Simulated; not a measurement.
# Cl₂HISn: geometry optimisation

The task: find the minimum of Cl₂HISn nearest to the start.

The runs use an electronic-structure code; RKS B3LYP-D4/def2-SVP.

1 further run of the same task is left out (set aside as unsound or not needed).

**1. Starting geometry**

SMILES `[Cl][SnH]([Cl])[I]`, 5 atoms, charge 0, spin multiplicity 1.

Atoms are counted from 1 here; the program's logs count them from 0.

Bond lengths: Cl1–Sn2 2.358 Å, Sn2–Cl3 2.359 Å, Sn2–I4 2.694 Å, Sn2–H5 1.721 Å. Angles: Cl1–Sn2–Cl3 107.0°, Cl1–Sn2–I4 108.8°, Cl1–Sn2–H5 109.4°, Cl3–Sn2–I4 108.7°, Cl3–Sn2–H5 109.5°, I4–Sn2–H5 113.3°.

As a file:

```mol
Cl2HISn
  3D, bonds by distance, orders not assigned

  5  4  0  0  0  0  0  0  0  0999 V2000
    0.0215   -1.3044    1.9197 Cl  0  0
    0.1714   -0.0671   -0.0826 Sn  0  0
    0.5005    2.1884    0.5239 Cl  0  0
   -2.1657   -0.2722   -1.4058 I   0  0
    1.5220   -0.6184   -0.9965 H   0  0
  1  2  8  0
  2  3  8  0
  2  4  8  0
  2  5  8  0
M  END
```

**2. Relaxation**

The input, input.yaml:

```yaml
crystal:
  periodic: [false, false, false]
  atoms:
    - { symbol: Cl, position_ang: [0.021548, -1.304414, 1.91967] }
    - { symbol: Sn, position_ang: [0.171419, -0.067144, -0.082629] }
    - { symbol: Cl, position_ang: [0.500526, 2.188438, 0.523875] }
    - { symbol: I, position_ang: [-2.16569, -0.2722, -1.405843] }
    - { symbol: H, position_ang: [1.521997, -0.61838, -0.996472] }
basis:
  gaussian: { orbitals: def2-SVP }
hamiltonian:
  xc: { name: B3LYP }
  dispersion: d4
output:
  forces: true
relax:
  f_tol: 0.003
  max_steps: 120
```

Run with:

```bash
dft run input.yaml --threads 1 --pin off --max-ram 2560MiB --backend cpu --events-out ev --progress --plain --runs-dir out
```

The log of the run, shortened:

```text
Warning: RAYON_NUM_THREADS=1 ignored (pool sized by the plan → 1); use --threads N
[...]
Functional definition: B3LYP
[...]
1137 factors; integrals over basis functions are off by at most 2.4e-4 eV
[...]
mean field -38994.56146692 eV, -1433.0237024464 hartree, gradient 5.4e-5 eV, S^2 0.000000; 0 other end points of the search recorded, 0 dependent functions left out
[...]
reference -38994.56171915 eV, -1433.0237117156 hartree; 41, 41 occupied and 52, 52 virtual orbitals, 1137 factors
relax step   1: F+E_penalty+E_count = -38994.89667614 eV  Δ(F+E_penalty+E_count) = +0.000e0 eV  max|allowed force component| = 1.150e-1 eV/Å  Δτ_max = 0.0000 Å  (25 SCF iters, accepted)
[...]
relax step   2: F+E_penalty+E_count = -38994.89762064 eV  Δ(F+E_penalty+E_count) = -9.445e-4 eV  max|allowed force component| = 6.496e-2 eV/Å  Δτ_max = 0.0149 Å  (30 SCF iters, accepted)
[...]
relax step   3: F+E_penalty+E_count = -38994.89791541 eV  Δ(F+E_penalty+E_count) = -2.948e-4 eV  max|allowed force component| = 1.210e-3 eV/Å  Δτ_max = 0.0052 Å  (23 SCF iters, accepted)
1137 factors; integrals over basis functions are off by at most 2.4e-4 eV
[...]
mean field -38994.56177441 eV, -1433.0237137464 hartree, gradient 1.2e-5 eV, S^2 0.000000; 1 other end points of the search recorded, 0 dependent functions left out
[...]
reference -38994.56202635 eV, -1433.0237230050 hartree; 41, 41 occupied and 52, 52 virtual orbitals, 1137 factors
Total energy: -38994.89816735 eV, -1433.0360759589 hartree
Atom 0 at     0.021412    -1.298955     1.916871 Å, force    -0.000018    -0.000152    -0.000106 eV/Å
Atom 1 at     0.175012    -0.067003    -0.082239 Å, force    -0.001192     0.000753     0.001210 eV/Å
Atom 2 at     0.500775     2.182809     0.526054 Å, force    -0.000009    -0.000139    -0.000251 eV/Å
Atom 3 at    -2.159894    -0.274208    -1.405674 Å, force     0.000208    -0.000012     0.000010 eV/Å
Atom 4 at     1.512495    -0.616344    -0.996411 Å, force     0.001011    -0.000450    -0.000862 eV/Å
Dipole moment:     0.156696    -0.158206    -0.342038 e Å
```

Run time: 28 s. Hardware: 1 thread of Arm Neoverse V1, shared host; peak memory 0.24 GiB.

The steps of the relaxation:

```csv
step,energy from step 1 (eV),largest force component (eV/Å)
1,0.0000,0.1150
2,-0.0009,0.0650
3,-0.0012,0.0012
```

Close pairs (by a distance rule), those that changed most:

```csv
bond,before (Å),after (Å),change (Å)
Sn2–H5,1.721,1.711,-0.011
Sn2–Cl3,2.359,2.353,-0.006
Cl1–Sn2,2.358,2.353,-0.005
Sn2–I4,2.694,2.692,-0.002
```

**3. Outcome**

| quantity | value |
| --- | --- |
| energy gained | 0.0012 eV |
| root mean square move | 0.007 Å |
| dipole moment | 1.96 D |

In words: Bond lengths: Cl1–Sn2 2.353 Å, Sn2–Cl3 2.353 Å, Sn2–I4 2.692 Å, Sn2–H5 1.711 Å. Angles: Cl1–Sn2–Cl3 106.9°, Cl1–Sn2–I4 108.7°, Cl1–Sn2–H5 109.7°, Cl3–Sn2–I4 108.7°, Cl3–Sn2–H5 109.7°, I4–Sn2–H5 113.0°. No frequencies were computed here.
